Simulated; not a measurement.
# GdPd3 (Pm-3m): melt, quench and glass, part 3 of 4

What does a liquid and a glass of the formula of GdPd3 (Pm-3m) look like? Random packing, a short run at 2400 K, a quench and a relaxation.

DFT PBE, scalar-relativistic, plane waves, PAW. Earlier steps stand in the parts before.

### 14 Relaxing the quenched cell, volume free

Input file input.yaml:

```yaml
crystal:
  lattice:
    - [7.0346242035, 0.0, 0.0]
    - [0.0, 7.0346242035, 0.0]
    - [0.0, 0.0, 7.0346242035]
  atoms:
    - { symbol: Gd, position: [0.4521156579, 0.8975812411, 0.6622431884], spin: 7.62 }
    - { symbol: Gd, position: [0.7946211608, 0.0542125158, 0.1478327287], spin: 7.62 }
    - { symbol: Gd, position: [0.1626641089, 0.5369622623, 0.4505958206], spin: 7.62 }
    - { symbol: Gd, position: [0.7159407855, 0.3906719115, 0.6162301363], spin: 7.62 }
    - { symbol: Pd, position: [0.0222324206, 0.6962485504, 0.1344205088] }
    - { symbol: Pd, position: [0.4534014046, 0.6911012552, 0.2667465106] }
    - { symbol: Pd, position: [0.7008345879, 0.6867844873, 0.9091927074] }
    - { symbol: Pd, position: [0.0311367343, 0.8865974632, 0.7816540217] }
    - { symbol: Pd, position: [0.4250066069, 0.2709652735, 0.3413416558] }
    - { symbol: Pd, position: [0.5452053075, 0.3263493357, 0.9581431863] }
    - { symbol: Pd, position: [0.2214154513, 0.2360612688, 0.7176524189] }
    - { symbol: Pd, position: [0.7612597033, 0.4575818759, 0.242575974] }
    - { symbol: Pd, position: [0.3340610661, 0.997399058, 0.0726069165] }
    - { symbol: Pd, position: [0.1202190007, 0.0452796601, 0.3951545265] }
    - { symbol: Pd, position: [0.2717959142, 0.6003708412, 0.8507628011] }
    - { symbol: Pd, position: [0.8027746321, 0.7885945327, 0.4973684078] }
basis:
  ecutwfc: 420
kpoints:
  mp_grid: { grid: [1, 1, 1] }
hamiltonian:
  xc: pbe
scf:
  occupations: { method: gaussian, width: 0.05 }
  lower_state_search: "off"
output:
  forces: true
  stress: true
  eigenvalues: true
  populations: true
  hubbard: { sites: [{ species: Gd, l: f }] }
magnetization:
  spin_polarized: true
relax:
  adjacent_minimum: "off"
  f_tol: 0.05
  max_steps: 45
  cell: { stress_tol: 0.3, fix: [shape] }
```

The run is started by

```bash
$ dft run input.yaml --threads 8 --pin off --max-ram 14336MiB --backend cpu --events-out ev --progress --plain --runs-dir out
```

What it wrote, shortened:

```text
Warning: RAYON_NUM_THREADS=8 ignored (pool sized by the plan → 8); use --threads N
Gd: projections on atomic orbitals take those of the free atom [Kr 4d10] 4f7 5s2 5p6 5d1 6s2, of charge +0.00 (hamiltonian.pseudopotentials.projection_atoms); the dataset's partial waves leave at most 2.5e-4 of an orbital's norm unspanned inside its sphere
[...]
Pseudopotentials: kind: paw
Pseudopotential: Gd, paw, valence charge 18, recommended cutoff 420 eV (normal), Gd.paw
[...]
Starting moments: Σ|m| = 30.48 μB on 4 of 16 sites; this step starts from the density that it was given
[...]
spin=Collinear: Kerker preconditioning applied to the charge; magnetization (m = ρ↑ − ρ↓) channel mixes plain (no charge-response kernel on spin).
SCF iter   2: F=—  HF=-121008.888607 eV  |F-HF|=—  |Δ(HF+E_count)|=   2.28e-1  Δρ=3.99e-2 (↑3.35e-2 ↓3.99e-2)  dr2=1.77e0  dr2_m=3.66e0  M=29.425 μB ∫|m|=29.672 μB  β_m=0.50  ethr=3.10e-3  ⟨swp⟩=2.0  Hψ=482  notcnv=0  defer=54
```

### 15 The log goes on: the quenched cell relaxed, volume free

The log, continued, shortened:

```text
SCF iter   3: F=—  HF=-121010.121688 eV  |F-HF|=—  |Δ(HF+E_count)|=    1.23e0  Δρ=4.62e-2 (↑1.54e-2 ↓4.62e-2)  dr2=1.24e1  dr2_m=1.52e0  M=27.976 μB ∫|m|=28.186 μB  β_m=0.33  ethr=6.14e-4  ⟨swp⟩=3.0  Hψ=615  notcnv=0  defer=54  recentre
[...]
relax step  11: F+E_penalty+E_count = -121010.56901725 eV  Δ(F+E_penalty+E_count) = +1.157e-2 eV  max|allowed force component| = 2.709e-2 eV/Å  Δτ_max = 0.0000 Å  P = +0.034 GPa  Ω = 320.396 Å³  fix = [alpha, beta, gamma, b/a, c/a]  reactions: b/a +0.698, c/a -1.116 GPa; alpha +1.099, [...]
SCF converged after 7 iterations
Magnetization: 29.5142 μB (158.7571 up, 129.2429 down)
```

### 16 The log goes on: the quenched cell relaxed, volume free

The log, continued:

```text
Absolute magnetization: 29.7682 μB (∫|ρ↑−ρ↓|, with the PAW one-centre terms)
Spin contamination: 0.0889 ħ² per cell (⟨S²⟩ above its minimum at these occupations)
Per-site moments (μB) at R_I (Å): [(6.923620196411347, 1.1260196625490595), (6.920893816278536, 1.123272574774079), (6.934138711905448, 1.099512505990385), (6.929893958982139, 1.1466964792080427), (0.04263293565966447, 1.0721054067689348), (0.03117369735628547, 1.099512505990385), (0.057040436096376684, 1.1111897490648144), (0.06378689027640021, 1.1070197567366775), (0.07918158292356035, 1.1074138915684815), (0.06395327705866316, 1.1014291971921224), (0.001750583119727577, 1.1014291971921224), (0.019635555359742374, 1.1139846277790404), (0.006824706682952828, 1.1127642050344375), (0.08787395408024325, 1.1074138915684815), (0.016408545175816077, 1.0721054067689348), (0.04478095813603976, 1.113815309749465)]
Free energy (F): -121010.569017 eV
Harris-Foulkes:  -121010.569017 eV  (|F-HF|=5.82e-11)
Internal energy: -121010.546892 eV  (E = F + TS)
E sigma→0 (E₀):  -121010.557955 eV
Entropy (-TS):   -0.022125 eV (-1.383 meV/atom)
Fermi energy:    15.791669 eV
--- Per-component energies (eV) ---
  E_band       = -2393.635878
  E_kinetic    = 7792.188302
  E_local      = -34961.621066  (includes V_loc(G=0)·N_el)
  E_nonlocal   = 3764.431982
  E_hartree    = 14475.246180
  E_xc         = -2959.715192
  E_vxc        = -3553.969972  (∫ρ·V_xc dr)
  E_paw        = -70808.992482  (= ΣΔE_a)
  E_vpaw       = -4385.159723  (= ΣTr[D̂ρ^β])
  E_aug_tail   = 0.002512  (compensation charges beyond the density's cutoff)
  E_ewald      = -38312.087128
  E_smearing   = -0.022125  (= −TS)
  E_closure    = -0.000000  (closes the sum)
  Σ components = -121010.569017   (vs F -121010.569017, Δ=0.00e0)
--- Forces (eV/Å), atoms counted from 1 ---
  atom   1  Gd     0.01045472     0.01015521    -0.00558012
  atom   2  Gd    -0.00443459     0.01332246     0.01129282
  atom   3  Gd    -0.00063897    -0.00139008    -0.02422287
  atom   4  Gd     0.00063958    -0.00502686     0.01079702
  atom   5  Pd    -0.00671308    -0.01220145     0.01050512
  atom   6  Pd    -0.00015402    -0.02708954     0.00555570
  atom   7  Pd     0.00487931     0.01555245    -0.00883019
  atom   8  Pd     0.00850656    -0.01114558    -0.01221060
  atom   9  Pd     0.00852147     0.01029869    -0.00225963
  atom  10  Pd    -0.01369185    -0.01363995     0.01524969
  atom  11  Pd    -0.00711080     0.01834339    -0.01229564
  atom  12  Pd     0.00550231     0.00207762    -0.00345224
  atom  13  Pd    -0.00034151     0.00884009     0.00094725
  atom  14  Pd     0.01285547     0.00534698    -0.01210426
  atom  15  Pd    -0.00241233    -0.00857591     0.02142326
  atom  16  Pd    -0.01585676    -0.00486478     0.00518626
  max |Σ_I F_I| component: 5.52e-6 eV/Å
--- Stress (GPa, compression-positive) ---
        0.452083       0.294477      -0.402178
        0.294477       0.731944      -1.099234
       -0.402178      -1.099234      -1.081460
  P = ⅓ Tr σ = 0.0342 GPa (0.342 kbar)
--- Band table (eV) ---
  k-point 0 ↑: bands = ["-68.4625", "-68.4476", "-68.4306", "-68.4148", "-68.4080", "-68.3915", "-68.3748", "-68.3598", "-68.3592", "-68.3503", "-68.2786", "-68.2002", "-34.3608", "-34.3366", "-34.3023", "-34.2926", "-34.2618", "-34.2537", "-34.2408", "-34.2396", "-34.2369", "-34.2287", "-34.2081", "-34.1854", "-34.1684", "-34.1598", "-34.1446", "-34.1401", "-34.1223", "-34.1197", "-34.0987", "-34.0889", "-34.0815", "-34.0718", "-34.0613", "-34.0518", "-34.0338", "-34.0275", "-34.0198", "-34.0166", "-34.0017", "-33.9935", "-33.9868", "-33.9480", "-33.9305", "-33.9165", "-33.8990", "-33.8585", "-29.4503", "-29.1139", "-29.0311", "-29.0047", "-6.9647", "-6.8773", "-6.8448", "-6.7535", "-6.5958", "-6.5623", "-6.5409", "-6.5302", "-6.4908", "-6.4752", "-6.4589", "-6.4334", "9.6469", "11.0233", "11.0263", "11.0331", "11.0434", "11.0525", "11.0698", "11.0823", "11.1338", "11.2105", "11.2525", "11.2761", "11.3134", "11.3226", "11.3452", "11.3564", "11.3605", "11.3776", "11.3868", "11.3986", "11.4075", "11.4148", "11.4327", "11.4466", "11.4520", "11.4537", "11.4643", "11.4780", "11.4858", "11.5021", "11.5626", "11.5693", "11.6173", "11.6755", "11.7503", "11.7792", "11.8578", "11.8770", "11.9162", "11.9452", "11.9874", "12.0163", "12.1342", "12.1616", "12.1851", "12.2051", "12.2768", "12.3586", "12.4435", "12.4808", "12.5044", "12.5688", "12.6441", "12.6974", "12.7633", "12.8502", "12.8999", "12.9539", "13.0256", "13.0817", "13.1098", "13.2075", "13.2556", "13.3559", "13.3888", "13.4187", "13.5024", "13.5655", "13.6091", "13.6106", "13.7408", "13.7765", "13.8108", "13.8678", "13.8908", "13.9648", "14.0087", "14.0676", "14.1201", "14.1658", "14.2407", "14.3412", "14.4057", "14.4676", "14.5433", "14.5570", "14.6062", "14.6843", "14.7842", "14.8880", "14.9603", "15.0735", "15.2419", "15.5575", "15.7670", "16.3999", "16.5385", "16.6283", "16.6981", "17.0314", "17.2609", "17.4495", "17.5571", "17.7627", "17.9495", "18.1920", "18.2892", "18.6779", "18.8090", "19.0062", "19.1373", "19.2589", "19.4484", "19.7712", "19.8543", "20.1028", "20.1655", "20.1855", "20.7637", "21.0122", "21.2498", "21.4878", "21.7099", "22.0555", "22.4948", "22.5989", "22.8197", "23.9892"]
  k-point 0 ↓: bands = ["-68.4511", "-68.4382", "-68.4115", "-68.4107", "-68.3688", "-68.3656", "-68.3611", "-68.3223", "-68.3126", "-68.2964", "-68.2739", "-68.1523", "-34.3429", "-34.3202", "-34.2931", "-34.2828", "-34.2506", "-34.2295", "-34.2203", "-34.2084", "-34.1873", "-34.1805", "-34.1738", "-34.1625", "-34.1424", "-34.1308", "-34.1267", "-34.1178", "-34.1116", "-34.0922", "-34.0730", "-34.0662", "-34.0544", "-34.0396", "-34.0242", "-34.0216", "-34.0123", "-34.0025", "-33.9970", "-33.9861", "-33.9698", "-33.9563", "-33.9535", "-33.9346", "-33.9056", "-33.8748", "-33.8631", "-33.8188", "-26.3699", "-26.0399", "-25.9442", "-25.9314", "-4.7488", "-4.6583", "-4.6149", "-4.5388", "-4.3818", "-4.3466", "-4.3228", "-4.3089", "-4.2654", "-4.2452", "-4.2281", "-4.1631", "9.8445", "11.3055", "11.3817", "11.4547", "11.5826", "11.6526", "11.7080", "11.7766", "11.8405", "11.8725", "11.9063", "11.9357", "12.0221", "12.0501", "12.1675", "12.1714", "12.1919", "12.2454", "12.3312", "12.3815", "12.4483", "12.5113", "12.5564", "12.6271", "12.7042", "12.7321", "12.7779", "12.8561", "12.9416", "12.9869", "13.0830", "13.1412", "13.1518", "13.2596", "13.2977", "13.3898", "13.4539", "13.4842", "13.5449", "13.5921", "13.6239", "13.6977", "13.7804", "13.8043", "13.8672", "13.9137", "13.9274", "13.9872", "14.0034", "14.1031", "14.1346", "14.2131", "14.2838", "14.3854", "14.4407", "14.5090", "14.5623", "14.6116", "14.6657", "14.7260", "14.8170", "14.9373", "15.0334", "15.1375", "15.3236", "15.8163", "15.9959", "16.2465", "16.2839", "16.3089", "16.3124", "16.3301", "16.3397", "16.3585", "16.5204", "16.5364", "16.5596", "16.5801", "16.5999", "16.6265", "16.6648", "16.6675", "16.6887", "16.7062", "16.7330", "16.7408", "16.7516", "16.7556", "16.7575", "16.7732", "16.7830", "16.7967", "16.8076", "16.8227", "16.8451", "16.9659", "17.0692", "17.1666", "17.2044", "17.5096", "17.7218", "18.0187", "18.1024", "18.2175", "18.5184", "18.6884", "18.9023", "19.2940", "19.4646", "19.6401", "19.7334", "19.9743", "20.0326", "20.5373", "20.5915", "20.8227", "20.9039", "20.9836", "21.4363", "21.6337", "21.9867", "22.2128", "22.3390", "22.7583", "23.1266", "23.2599", "23.5970", "24.5218"]
--- Relaxed structure (10 steps of the walk, 9 accepted, 1 SCFs on fresh bases) ---
  F+E_penalty+E_count = -121010.56901725 eV   max|allowed force component| = 2.709e-2 eV/Å   (the final SCF, on the basis selected at the relaxed cell)
  cell:  # Å, volume = 320.3957 Å³
    - [6.8427217705078105, -7.057387524136676e-113, -9.430415192706346e-113]
    - [-7.057387524136676e-113, 6.8427217705078105, 3.4325977529327923e-112]
    - [-9.430415192706346e-113, 3.4325977529327923e-112, 6.8427217705078105]
  atoms:
    - { symbol: Gd, position: [0.45517816672662825, 0.9296502641099694, 0.6463761749194442] }
    - { symbol: Gd, position: [0.7569083531713864, 0.01829608219797446, 0.14938376217611124] }
    - { symbol: Gd, position: [0.18539211646760848, 0.5685614491935005, 0.42312925069369883] }
    - { symbol: Gd, position: [0.7902262769333006, 0.34788108347793223, 0.6787268575075001] }
    - { symbol: Pd, position: [0.00528123034829494, 0.7103718860332344, 0.10624925350544925] }
    - { symbol: Pd, position: [0.5035564821087812, 0.6855108567832998, 0.23121159880235803] }
    - { symbol: Pd, position: [0.6808617205337927, 0.6862381101099585, 0.8797281929801898] }
    - { symbol: Pd, position: [0.006298318275098415, 0.9286930438227874, 0.780439341407078] }
    - { symbol: Pd, position: [0.4318340073837127, 0.23789976142447458, 0.3712629410238226] }
    - { symbol: Pd, position: [0.5103144568912099, 0.3283922595652866, 0.9725130840879169] }
    - { symbol: Pd, position: [0.2214694383728009, 0.2733490009258452, 0.7159855139936442] }
    - { symbol: Pd, position: [0.7868362380224836, 0.4121209075075022, 0.25894900356089656] }
    - { symbol: Pd, position: [0.3056522574928384, 0.9908776031901405, 0.07954479040101738] }
    - { symbol: Pd, position: [0.08501624156096457, 0.057569031818105666, 0.4048050613088753] }
    - { symbol: Pd, position: [0.2817645813562292, 0.6379479414961249, 0.8560903165425199] }
    - { symbol: Pd, position: [0.8080946569548706, 0.7494022510438639, 0.49012636648947916] }
--- Löwdin populations: 16 sites ---
  site symbol       q [e]    m [muB]
     0     Gd     18.7485     7.2458
     1     Gd     18.7517     7.1389
     2     Gd     19.0089     7.3902
     3     Gd     18.4274     7.1615
     4     Pd     17.3397     0.0206
     5     Pd     17.3719     0.0014
     6     Pd     17.3446     0.0376
     7     Pd     17.4320     0.0398
     8     Pd     17.3434     0.0508
     9     Pd     17.3750     0.0313
    10     Pd     17.3328     0.0022
    11     Pd     17.3400     0.0065
    12     Pd     17.3551     0.0014
    13     Pd     17.3590     0.0574
    14     Pd     17.3212     0.0127
    15     Pd     17.3843     0.0308
  spilling = 0.016543 (of n_electrons = 288.000000)
--- Occupation matrices: 4 shells (Löwdin-built; ε = 2.00e-2, provisional) ---
  Gd0 f_4F: site group C1 (1)
  Gd0 f_4F up     Tr n = 6.9963  λ = 0.999 0.999 0.999 1.000 1.000 1.000 1.000  [7× z3 0.14 A(1.00)]
  Gd0 f_4F dn     Tr n = 0.1461  λ = 0.008 0.014 0.015 0.019 0.024 0.032 0.034  [7× z3 0.14 A(1.00)]
  Gd1 f_4F: site group C1 (1)
  Gd1 f_4F up     Tr n = 6.9966  λ = 0.999 0.999 0.999 1.000 1.000 1.000 1.000  [7× z3 0.14 A(1.00)]
  Gd1 f_4F dn     Tr n = 0.1463  λ = 0.012 0.014 0.016 0.019 0.021 0.029 0.035  [7× z3 0.14 A(1.00)]
  Gd2 f_4F: site group C1 (1)
  Gd2 f_4F up     Tr n = 6.9961  λ = 0.999 0.999 0.999 1.000 1.000 1.000 1.000  [7× z3 0.14 A(1.00)]
  Gd2 f_4F dn     Tr n = 0.1442  λ = 0.010 0.012 0.016 0.019 0.023 0.029 0.036  [7× z3 0.14 A(1.00)]
  Gd3 f_4F: site group C1 (1)
  Gd3 f_4F up     Tr n = 6.9976  λ = 0.999 1.000 1.000 1.000 1.000 1.000 1.000  [7× z3 0.14 A(1.00)]
  Gd3 f_4F dn     Tr n = 0.1412  λ = 0.009 0.013 0.014 0.019 0.021 0.031 0.034  [7× z3 0.14 A(1.00)]
  Tr n, λ and their labels are of the run-group-symmetrised matrices; stabiliser: 1 of 2 elements of G0×{1,Θ} (closed), max defect 8.3e-16 at τ = 4.2e-3
```

Run time: 39 s. Hardware: 8 threads of Arm Neoverse V1, shared host; peak memory 0.74 GiB.

The steps of the relaxation:

| step | energy from step 1 (eV/cell) | largest force component (eV/Å) | pressure (GPa) | volume (Å³) |
| --- | --- | --- | --- | --- |
| 1 | 0.0000 | 1.0722 | -4.57 | 348.11 |
| 2 | -0.7814 | 0.4736 | 4.18 | 314.96 |
| 3 | -1.1883 | 0.4217 | 0.01 | 323.69 |
| 4 | -1.3511 | 0.3484 | 0.05 | 321.63 |
| 5 | -1.4486 | 0.2126 | 0.07 | 320.42 |
| 6 | -1.4616 | 0.1862 | 0.10 | 320.21 |
| 7 | -1.4801 | 0.1682 | 0.00 | 320.46 |
| 8 | -1.4850 | 0.0922 | 0.10 | 320.14 |
| 9x | -1.4786 | 0.1867 | -0.59 | 322.04 |
| 10 | -1.4926 | 0.0270 | 0.00 | 320.40 |
| 11 | -1.4811 | 0.0271 | 0.03 | 320.40 |

Step 1 is the start. Step 11 repeats the geometry before on a plane-wave basis chosen anew for that cell, so the energy can jump there without any move; the table keeps such jumps. 1 step was tried and not accepted (9; marked x where the table lists them).

| input's cell | before | after | change |
| --- | --- | --- | --- |
| a (Å) | 7.035 | 6.843 | -2.7 % |
| b (Å) | 7.035 | 6.843 | -2.7 % |
| c (Å) | 7.035 | 6.843 | -2.7 % |
| volume (Å³/atom) | 21.76 | 20.02 | -8.0 % |

Largest move: Gd4, 0.73 Å, apart from the change of the cell.

[end of part 3 of 4]
